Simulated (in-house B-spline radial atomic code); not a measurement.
# Bi⁵⁺: a fraction of an electron moved 5p → 5f

Aim: the energy of Bi⁵⁺ as a fraction of an electron is moved 5p → 5f, to see how far it bends away from a straight line.

Program: in-house B-spline radial atomic code version 1. Level of theory: scalar-relativistic (spin-free one-electron X2C) B3LYP, spin-polarised, spherical fractional occupations, Fermi nucleus, basis-set limit. These are calculated values, not measurements, unless marked.

## 1. The atom as given

```
element       : bismuth (Z = 83)
charge        : +5
electrons     : 78
configuration : [Xe] 4f14 5d10
Hamiltonian   : scalar-relativistic (X2C)
nucleus       : Fermi, rms radius 5.521 fm
```

Outer shells as boxes (Hund's rule):

[Xe] 4f14 5d10
```
[Xe] core
4f [↑↓][↑↓][↑↓][↑↓][↑↓][↑↓][↑↓]
5d [↑↓][↑↓][↑↓][↑↓][↑↓]
```

Where spins are not typed, each open shell is filled with up spins first.

## 2. The start, at fraction 0

Settings, as recorded:

```ini
Z = 83
electrons = 78.0
configuration = [Xe] 4f14 5d10
hamiltonian = x2c
method = b3lyp
spin_polarised = True
nucleus = fermi
rms_radius = 5.5211
mass_number = 209
atomic_mass = 208.980398599
speed_of_light = 137.035999084
```

Main fields of the result record, rounded:

```text
status: converged
scf [iteration, energy, orbital gradient]:
  - [1, -21525.3689599, 0.865]
  - [2, -21529.0768149, 0.248]
  - [3, -21530.314609, 0.0586]
  - [4, -21530.3792785, 0.0184]
  - [5, -21530.3851188, 0.00701]
  - [6, -21530.3862774, 0.000483]
  - [7, -21530.3862797, 0.000249]
  - [8, -21530.3862812, 1.19e-05]
  - [9, -21530.3862812, 6.76e-07]
energy [hartree]: {"total": -21530.3862812, "kinetic": 25178.5188081, "nuclear": -54449.68455, "coulomb": 8143.16718426, "exact_exchange": -79.2268515098, "xc": -323.160872079}
orbitals [hartree, bohr; up spins, the down spins are equal]:
  - ["name", "occ", "eps", "<r>", "<r^2>", "<1/r>", "r_max"]
  - ["1s up", 1.0, -3325.5202, 0.014918, 0.00031629, 116.01, 0.0086424]
  - ["2s up", 1.0, -600.25731, 0.06557, 0.0051593, 27.394, 0.055998]
  - ["2p up", 3.0, -516.65547, 0.059848, 0.0043996, 21.625, 0.046179]
  - ["3s up", 1.0, -147.0042, 0.17097, 0.03359, 9.7922, 0.15863]
  - ["3p up", 3.0, -122.90892, 0.17273, 0.03472, 8.2797, 0.15843]
  - ["3d up", 5.0, -97.396679, 0.15744, 0.029017, 7.6136, 0.12933]
  - ["4s up", 1.0, -35.592866, 0.37707, 0.16062, 4.0911, 0.35644]
  - ["4p up", 3.0, -27.61932, 0.40124, 0.18309, 3.5336, 0.37532]
  - ["4d up", 5.0, -18.133602, 0.42238, 0.2059, 3.1403, 0.38194]
  - ["5s up", 1.0, -7.9718236, 0.83303, 0.77707, 1.6865, 0.7726]
  - ["5p up", 3.0, -5.6931783, 0.94334, 1.0015, 1.4237, 0.85849]
  - ["4f up", 7.0, -7.8308637, 0.44074, 0.2317, 2.7453, 0.34233]
  - ["5d up", 5.0, -3.034482, 1.1926, 1.6257, 1.0942, 1.0268]
sum_r [bohr^k]: {"-1": 684.0333, "1": 36.28044, "2": 31.14599}
```

It took 0.25 s on 1 thread, shared host.

## 3. 0.125 electron moved 5p → 5f

Settings: those of step 2 with these lines changed.

```diff
@@ -2,3 +2,3 @@
 electrons = 78.0
-configuration = [Xe] 4f14 5d10
+configuration = [Kr] 4d10 4f14 5s2 5p5.875 5d10 5f0.125
 hamiltonian = x2c
```

From the record:

```text
status: converged
iterations: 9
energy [hartree]: {"total": -21529.8051764, "kinetic": 25177.8430468, "nuclear": -54444.9008426, "coulomb": 8139.53492203, "exact_exchange": -79.1875417833, "xc": -323.09476087}
orbitals [hartree, bohr; first row names the columns]:
  - ["name", "occ", "eps", "<r>"]
  - ["1s up", 1.0, -3325.5776, 0.014918]
  - ["1s down", 1.0, -3325.5766, 0.014918]
  - ["2s up", 1.0, -600.30997, 0.06557]
  - ["2s down", 1.0, -600.30942, 0.06557]
  - ["2p up", 3.0, -516.70863, 0.059848]
  - ["2p down", 3.0, -516.70772, 0.059848]
  - ["3s up", 1.0, -147.05463, 0.17097]
  - ["3s down", 1.0, -147.05381, 0.17097]
  - ["3p up", 3.0, -122.95944, 0.17273]
  - ["3p down", 3.0, -122.95843, 0.17273]
  - ["3d up", 5.0, -97.447197, 0.15744]
  - ["3d down", 5.0, -97.446428, 0.15744]
  - ["4s up", 1.0, -35.642479, 0.37706]
  - ["4s down", 1.0, -35.640897, 0.37706]
  - ["4p up", 3.0, -27.668812, 0.40123]
  - ["4p down", 3.0, -27.667108, 0.40123]
  - ["4d up", 5.0, -18.182928, 0.42236]
  - ["4d down", 5.0, -18.181459, 0.42234]
  - ["4f up", 7.0, -7.879808, 0.44066]
  - ["4f down", 7.0, -7.8781768, 0.4406]
  - ["5s up", 1.0, -8.0157385, 0.83249]
  - ["5s down", 1.0, -8.0060104, 0.83244]
  - ["5p up", 3.0, -5.7340115, 0.94222]
  - ["5p down", 2.875, -5.7200392, 0.94242]
  - ["5d up", 5.0, -3.0683716, 1.1887]
  - ["5d down", 5.0, -3.0616468, 1.1892]
  - ["5f up", 0.125, -1.0649439, 2.4027]
sum_r [bohr^k]: {"-1": 683.9758, "1": 36.41773, "2": 31.7346}
energy_minus_base [hartree]: 0.581104819
```

It took 0.24 s on 1 thread, shared host.

energy_minus_base is the energy less that of the reference run.

## 4. 0.25 electron moved 5p → 5f

Settings: those of step 3 with these lines changed.

```diff
@@ -2,3 +2,3 @@
 electrons = 78.0
-configuration = [Kr] 4d10 4f14 5s2 5p5.875 5d10 5f0.125
+configuration = [Kr] 4d10 4f14 5s2 5p5.75 5d10 5f0.25
 hamiltonian = x2c
```

From the record:

```text
status: converged
iterations: 9
energy [hartree]: {"total": -21529.2225393, "kinetic": 25177.1642459, "nuclear": -54440.172042, "coulomb": 8135.9649086, "exact_exchange": -79.149568734, "xc": -323.030083127}
orbitals [hartree, bohr; first row names the columns]:
  - ["name", "occ", "eps", "<r>"]
  - ["1s up", 1.0, -3325.6342, 0.014918]
  - ["1s down", 1.0, -3325.6323, 0.014918]
  - ["2s up", 1.0, -600.36191, 0.065569]
  - ["2s down", 1.0, -600.36081, 0.065569]
  - ["2p up", 3.0, -516.76108, 0.059848]
  - ["2p down", 3.0, -516.75926, 0.059848]
  - ["3s up", 1.0, -147.1043, 0.17097]
  - ["3s down", 1.0, -147.10264, 0.17097]
  - ["3p up", 3.0, -123.00919, 0.17272]
  - ["3p down", 3.0, -123.00715, 0.17273]
  - ["3d up", 5.0, -97.496959, 0.15744]
  - ["3d down", 5.0, -97.495406, 0.15744]
  - ["4s up", 1.0, -35.69133, 0.37706]
  - ["4s down", 1.0, -35.688149, 0.37706]
  - ["4p up", 3.0, -27.717541, 0.40122]
  - ["4p down", 3.0, -27.714118, 0.40123]
  - ["4d up", 5.0, -18.231492, 0.42235]
  - ["4d down", 5.0, -18.228539, 0.42231]
  - ["4f up", 7.0, -7.9279896, 0.44058]
  - ["4f down", 7.0, -7.9247048, 0.44046]
  - ["5s up", 1.0, -8.0588823, 0.83195]
  - ["5s down", 1.0, -8.0393517, 0.83185]
  - ["5p up", 3.0, -5.7740928, 0.94112]
  - ["5p down", 2.75, -5.7460515, 0.94151]
  - ["5d up", 5.0, -3.101602, 1.1849]
  - ["5d down", 5.0, -3.0880661, 1.186]
  - ["5f up", 0.25, -1.0791044, 2.375]
sum_r [bohr^k]: {"-1": 683.919, "1": 36.5495, "2": 32.29081}
energy_minus_base [hartree]: 1.16374191
```

It took 0.25 s on 1 thread, shared host.

## 5. 0.375 electron moved 5p → 5f

Settings: those of step 4 with these lines changed.

```diff
@@ -2,3 +2,3 @@
 electrons = 78.0
-configuration = [Kr] 4d10 4f14 5s2 5p5.75 5d10 5f0.25
+configuration = [Kr] 4d10 4f14 5s2 5p5.625 5d10 5f0.375
 hamiltonian = x2c
```

From the record:

```text
status: converged
iterations: 9
energy [hartree]: {"total": -21528.6384745, "kinetic": 25176.4828128, "nuclear": -54435.5001653, "coulomb": 8132.4587221, "exact_exchange": -79.1129566663, "xc": -322.966887443}
orbitals [hartree, bohr; first row names the columns]:
  - ["name", "occ", "eps", "<r>"]
  - ["1s up", 1.0, -3325.6902, 0.014918]
  - ["1s down", 1.0, -3325.6873, 0.014918]
  - ["2s up", 1.0, -600.41312, 0.065569]
  - ["2s down", 1.0, -600.41147, 0.065569]
  - ["2p up", 3.0, -516.8128, 0.059847]
  - ["2p down", 3.0, -516.81007, 0.059848]
  - ["3s up", 1.0, -147.15318, 0.17097]
  - ["3s down", 1.0, -147.15067, 0.17097]
  - ["3p up", 3.0, -123.05816, 0.17272]
  - ["3p down", 3.0, -123.05508, 0.17272]
  - ["3d up", 5.0, -97.545938, 0.15744]
  - ["3d down", 5.0, -97.543589, 0.15744]
  - ["4s up", 1.0, -35.739395, 0.37705]
  - ["4s down", 1.0, -35.734599, 0.37706]
  - ["4p up", 3.0, -27.765486, 0.40122]
  - ["4p down", 3.0, -27.760327, 0.40122]
  - ["4d up", 5.0, -18.279271, 0.42233]
  - ["4d down", 5.0, -18.274817, 0.42227]
  - ["4f up", 7.0, -7.9753852, 0.4405]
  - ["4f down", 7.0, -7.9704256, 0.44032]
  - ["5s up", 1.0, -8.1012345, 0.83141]
  - ["5s down", 1.0, -8.0718306, 0.83126]
  - ["5p up", 3.0, -5.8134038, 0.94002]
  - ["5p down", 2.625, -5.7711999, 0.94061]
  - ["5d up", 5.0, -3.1341637, 1.1813]
  - ["5d down", 5.0, -3.1137166, 1.1828]
  - ["5f up", 0.375, -1.0932356, 2.3474]
sum_r [bohr^k]: {"-1": 683.8629, "1": 36.67568, "2": 32.81439}
energy_minus_base [hartree]: 1.74780677
```

Wall time 0.25 s (1 thread, shared host).

## 6. 0.5 electron moved 5p → 5f

Settings: those of step 5 with these lines changed.

```diff
@@ -2,3 +2,3 @@
 electrons = 78.0
-configuration = [Kr] 4d10 4f14 5s2 5p5.625 5d10 5f0.375
+configuration = [Kr] 4d10 4f14 5s2 5p5.5 5d10 5f0.5
 hamiltonian = x2c
```

From the record:

```text
status: converged
iterations: 9
energy [hartree]: {"total": -21528.053078, "kinetic": 25175.7989471, "nuclear": -54430.8849727, "coulomb": 8129.01586272, "exact_exchange": -79.0777253915, "xc": -322.905189785}
orbitals [hartree, bohr; first row names the columns]:
  - ["name", "occ", "eps", "<r>"]
  - ["1s up", 1.0, -3325.7455, 0.014918]
  - ["1s down", 1.0, -3325.7416, 0.014918]
  - ["2s up", 1.0, -600.46359, 0.065569]
  - ["2s down", 1.0, -600.46138, 0.065569]
  - ["2p up", 3.0, -516.8638, 0.059847]
  - ["2p down", 3.0, -516.86015, 0.059847]
  - ["3s up", 1.0, -147.20128, 0.17097]
  - ["3s down", 1.0, -147.19791, 0.17097]
  - ["3p up", 3.0, -123.10635, 0.17272]
  - ["3p down", 3.0, -123.1022, 0.17272]
  - ["3d up", 5.0, -97.594139, 0.15744]
  - ["3d down", 5.0, -97.590979, 0.15744]
  - ["4s up", 1.0, -35.786678, 0.37705]
  - ["4s down", 1.0, -35.780252, 0.37705]
  - ["4p up", 3.0, -27.812649, 0.40121]
  - ["4p down", 3.0, -27.805739, 0.40121]
  - ["4d up", 5.0, -18.326268, 0.42231]
  - ["4d down", 5.0, -18.320298, 0.42223]
  - ["4f up", 7.0, -8.0219993, 0.44042]
  - ["4f down", 7.0, -8.0153431, 0.44018]
  - ["5s up", 1.0, -8.1428022, 0.83088]
  - ["5s down", 1.0, -8.1034543, 0.83068]
  - ["5p up", 3.0, -5.8519531, 0.93895]
  - ["5p down", 2.5, -5.7954931, 0.93972]
  - ["5d up", 5.0, -3.1660665, 1.1778]
  - ["5d down", 5.0, -3.1386053, 1.1798]
  - ["5f up", 0.5, -1.1072276, 2.3203]
sum_r [bohr^k]: {"-1": 683.8074, "1": 36.79647, "2": 33.30689}
energy_minus_base [hartree]: 2.33320319
```

It took 0.24 s on 1 thread, shared host.

## 7. 0.625 electron moved 5p → 5f

Settings: those of step 6 with these lines changed.

```diff
@@ -2,3 +2,3 @@
 electrons = 78.0
-configuration = [Kr] 4d10 4f14 5s2 5p5.5 5d10 5f0.5
+configuration = [Kr] 4d10 4f14 5s2 5p5.375 5d10 5f0.625
 hamiltonian = x2c
```

From the record:

```text
status: converged
iterations: 9
energy [hartree]: {"total": -21527.4664352, "kinetic": 25175.1127795, "nuclear": -54426.3255439, "coulomb": 8125.63521091, "exact_exchange": -79.0438924593, "xc": -322.844989325}
orbitals [hartree, bohr; first row names the columns]:
  - ["name", "occ", "eps", "<r>"]
  - ["1s up", 1.0, -3325.8001, 0.014918]
  - ["1s down", 1.0, -3325.7952, 0.014918]
  - ["2s up", 1.0, -600.51334, 0.065569]
  - ["2s down", 1.0, -600.51058, 0.065569]
  - ["2p up", 3.0, -516.91408, 0.059847]
  - ["2p down", 3.0, -516.9095, 0.059847]
  - ["3s up", 1.0, -147.24861, 0.17097]
  - ["3s down", 1.0, -147.24436, 0.17097]
  - ["3p up", 3.0, -123.15376, 0.17272]
  - ["3p down", 3.0, -123.14854, 0.17272]
  - ["3d up", 5.0, -97.641571, 0.15744]
  - ["3d down", 5.0, -97.637589, 0.15744]
  - ["4s up", 1.0, -35.833192, 0.37704]
  - ["4s down", 1.0, -35.82512, 0.37705]
  - ["4p up", 3.0, -27.859043, 0.4012]
  - ["4p down", 3.0, -27.850365, 0.4012]
  - ["4d up", 5.0, -18.372497, 0.42229]
  - ["4d down", 5.0, -18.364995, 0.42219]
  - ["4f up", 7.0, -8.0678441, 0.44034]
  - ["4f down", 7.0, -8.0594698, 0.44004]
  - ["5s up", 1.0, -8.1836007, 0.83036]
  - ["5s down", 1.0, -8.1342378, 0.8301]
  - ["5p up", 3.0, -5.8897567, 0.93789]
  - ["5p down", 2.375, -5.818947, 0.93885]
  - ["5d up", 5.0, -3.1973262, 1.1743]
  - ["5d down", 5.0, -3.1627476, 1.1768]
  - ["5f up", 0.625, -1.1210331, 2.294]
sum_r [bohr^k]: {"-1": 683.7526, "1": 36.91213, "2": 33.77019}
energy_minus_base [hartree]: 2.919846
```

Run time: 0.25 s. Hardware: 1 thread, shared host.

## 8. 0.75 electron moved 5p → 5f

Settings: those of step 7 with these lines changed.

```diff
@@ -2,3 +2,3 @@
 electrons = 78.0
-configuration = [Kr] 4d10 4f14 5s2 5p5.375 5d10 5f0.625
+configuration = [Kr] 4d10 4f14 5s2 5p5.25 5d10 5f0.75
 hamiltonian = x2c
```

From the record:

```text
status: converged
iterations: 9
energy [hartree]: {"total": -21526.8786252, "kinetic": 25174.424415, "nuclear": -54421.8206111, "coulomb": 8122.31532226, "exact_exchange": -79.0114741236, "xc": -322.786277265}
orbitals [hartree, bohr; first row names the columns]:
  - ["name", "occ", "eps", "<r>"]
  - ["1s up", 1.0, -3325.8541, 0.014918]
  - ["1s down", 1.0, -3325.8481, 0.014918]
  - ["2s up", 1.0, -600.56238, 0.065569]
  - ["2s down", 1.0, -600.55906, 0.065569]
  - ["2p up", 3.0, -516.96365, 0.059847]
  - ["2p down", 3.0, -516.95815, 0.059847]
  - ["3s up", 1.0, -147.29518, 0.17097]
  - ["3s down", 1.0, -147.29003, 0.17097]
  - ["3p up", 3.0, -123.20042, 0.17272]
  - ["3p down", 3.0, -123.19411, 0.17272]
  - ["3d up", 5.0, -97.688251, 0.15744]
  - ["3d down", 5.0, -97.683433, 0.15743]
  - ["4s up", 1.0, -35.878953, 0.37704]
  - ["4s down", 1.0, -35.869218, 0.37705]
  - ["4p up", 3.0, -27.904685, 0.40119]
  - ["4p down", 3.0, -27.894224, 0.40119]
  - ["4d up", 5.0, -18.417973, 0.42227]
  - ["4d down", 5.0, -18.408923, 0.42215]
  - ["4f up", 7.0, -8.1129365, 0.44026]
  - ["4f down", 7.0, -8.1028221, 0.4399]
  - ["5s up", 1.0, -8.2236491, 0.82984]
  - ["5s down", 1.0, -8.1642001, 0.82952]
  - ["5p up", 3.0, -5.9268342, 0.93684]
  - ["5p down", 2.25, -5.8415818, 0.93798]
  - ["5d up", 5.0, -3.2279614, 1.1709]
  - ["5d down", 5.0, -3.1861631, 1.1739]
  - ["5f up", 0.75, -1.1346361, 2.2684]
sum_r [bohr^k]: {"-1": 683.6985, "1": 37.02293, "2": 34.20621}
energy_minus_base [hartree]: 3.50765602
```

Run time: 0.25 s. Hardware: 1 thread, shared host.

## 9. 0.875 electron moved 5p → 5f

Settings: those of step 8 with these lines changed.

```diff
@@ -2,3 +2,3 @@
 electrons = 78.0
-configuration = [Kr] 4d10 4f14 5s2 5p5.25 5d10 5f0.75
+configuration = [Kr] 4d10 4f14 5s2 5p5.125 5d10 5f0.875
 hamiltonian = x2c
```

From the record:

```text
status: converged
iterations: 9
energy [hartree]: {"total": -21526.2897234, "kinetic": 25173.7339468, "nuclear": -54417.3687248, "coulomb": 8119.0545812, "exact_exchange": -78.9804856913, "xc": -322.729040968}
orbitals [hartree, bohr; first row names the columns]:
  - ["name", "occ", "eps", "<r>"]
  - ["1s up", 1.0, -3325.9074, 0.014918]
  - ["1s down", 1.0, -3325.9004, 0.014918]
  - ["2s up", 1.0, -600.61074, 0.065569]
  - ["2s down", 1.0, -600.60685, 0.065569]
  - ["2p up", 3.0, -517.01255, 0.059847]
  - ["2p down", 3.0, -517.00611, 0.059847]
  - ["3s up", 1.0, -147.34101, 0.17097]
  - ["3s down", 1.0, -147.33495, 0.17097]
  - ["3p up", 3.0, -123.24634, 0.17272]
  - ["3p down", 3.0, -123.23892, 0.17272]
  - ["3d up", 5.0, -97.734197, 0.15743]
  - ["3d down", 5.0, -97.728528, 0.15743]
  - ["4s up", 1.0, -35.923979, 0.37703]
  - ["4s down", 1.0, -35.912565, 0.37704]
  - ["4p up", 3.0, -27.949593, 0.40118]
  - ["4p down", 3.0, -27.937333, 0.40119]
  - ["4d up", 5.0, -18.462715, 0.42225]
  - ["4d down", 5.0, -18.452102, 0.42211]
  - ["4f up", 7.0, -8.1572954, 0.44018]
  - ["4f down", 7.0, -8.1454189, 0.43976]
  - ["5s up", 1.0, -8.2629687, 0.82932]
  - ["5s down", 1.0, -8.1933626, 0.82894]
  - ["5p up", 3.0, -5.9632076, 0.93581]
  - ["5p down", 2.125, -5.8634198, 0.93712]
  - ["5d up", 5.0, -3.2579923, 1.1677]
  - ["5d down", 5.0, -3.2088736, 1.1711]
  - ["5f up", 0.875, -1.1480341, 2.2436]
sum_r [bohr^k]: {"-1": 683.645, "1": 37.12914, "2": 34.61684}
energy_minus_base [hartree]: 4.0965578
```

Wall time 0.25 s (1 thread, shared host).

## 10. 1 electron moved 5p → 5f

Settings: those of step 9 with these lines changed.

```diff
@@ -2,3 +2,3 @@
 electrons = 78.0
-configuration = [Kr] 4d10 4f14 5s2 5p5.125 5d10 5f0.875
+configuration = [Kr] 4d10 4f14 5s2 5p5 5d10 5f1
 hamiltonian = x2c
```

From the record:

```text
status: converged
iterations: 10
energy [hartree]: {"total": -21525.6998027, "kinetic": 25173.0412774, "nuclear": -54412.9680467, "coulomb": 8115.85117026, "exact_exchange": -78.9509408882, "xc": -322.673262744}
orbitals [hartree, bohr; first row names the columns]:
  - ["name", "occ", "eps", "<r>"]
  - ["1s up", 1.0, -3325.9601, 0.014918]
  - ["1s down", 1.0, -3325.9521, 0.014918]
  - ["2s up", 1.0, -600.65842, 0.065569]
  - ["2s down", 1.0, -600.65397, 0.065569]
  - ["2p up", 3.0, -517.06078, 0.059846]
  - ["2p down", 3.0, -517.05341, 0.059847]
  - ["3s up", 1.0, -147.38613, 0.17097]
  - ["3s down", 1.0, -147.37914, 0.17097]
  - ["3p up", 3.0, -123.29155, 0.17272]
  - ["3p down", 3.0, -123.28301, 0.17272]
  - ["3d up", 5.0, -97.77943, 0.15743]
  - ["3d down", 5.0, -97.772898, 0.15743]
  - ["4s up", 1.0, -35.968292, 0.37702]
  - ["4s down", 1.0, -35.955183, 0.37704]
  - ["4p up", 3.0, -27.993788, 0.40117]
  - ["4p down", 3.0, -27.979713, 0.40118]
  - ["4d up", 5.0, -18.506745, 0.42223]
  - ["4d down", 5.0, -18.494552, 0.42208]
  - ["4f up", 7.0, -8.2009421, 0.4401]
  - ["4f down", 7.0, -8.1872813, 0.43962]
  - ["5s up", 1.0, -8.3015818, 0.82881]
  - ["5s down", 1.0, -8.2217474, 0.82837]
  - ["5p up", 3.0, -5.9988991, 0.93479]
  - ["5p down", 2.0, -5.8844838, 0.93628]
  - ["5d up", 5.0, -3.2874394, 1.1645]
  - ["5d down", 5.0, -3.2309014, 1.1683]
  - ["5f up", 1.0, -1.1612311, 2.2196]
sum_r [bohr^k]: {"-1": 683.5921, "1": 37.23101, "2": 35.00389}
energy_minus_base [hartree]: 4.68647857
```

Run time: 0.27 s. Hardware: 1 thread, shared host.

## 11. The energy along the path

| fraction | energy change (eV) | less the straight line (eV) | level 5p down (eV) | level 5f up (eV) | sum of <r²> (bohr²) |
| --- | --- | --- | --- | --- | --- |
| 0 | 0.0000 | 0.0000 | -154.92 | empty | 31.146 |
| 0.125 | 15.8127 | -0.1280 | -155.65 | -28.979 | 31.735 |
| 0.25 | 31.6670 | -0.2144 | -156.36 | -29.364 | 32.291 |
| 0.375 | 47.5602 | -0.2618 | -157.04 | -29.748 | 32.814 |
| 0.5 | 63.4897 | -0.2731 | -157.70 | -30.129 | 33.307 |
| 0.625 | 79.4531 | -0.2504 | -158.34 | -30.505 | 33.770 |
| 0.75 | 95.4482 | -0.1960 | -158.96 | -30.875 | 34.206 |
| 0.875 | 111.4730 | -0.1119 | -159.55 | -31.240 | 34.617 |
| 1 | 127.5256 | 0.0000 | -160.12 | -31.599 | 35.004 |

**Reading.** From fraction 0 to 1 the energy changes by 127.526 eV. It sags under the straight line by up to 0.27 eV (at 0.5). Slater's transition state, the slope from the orbital energies at fraction 0.5 (Janak's theorem), gives 127.574 eV for the whole step. Here exact exchange is taken at spherical fractional occupations, which leaves self-interaction in open p, d and f shells; that spoils the energies somewhat, at whole numbers too.
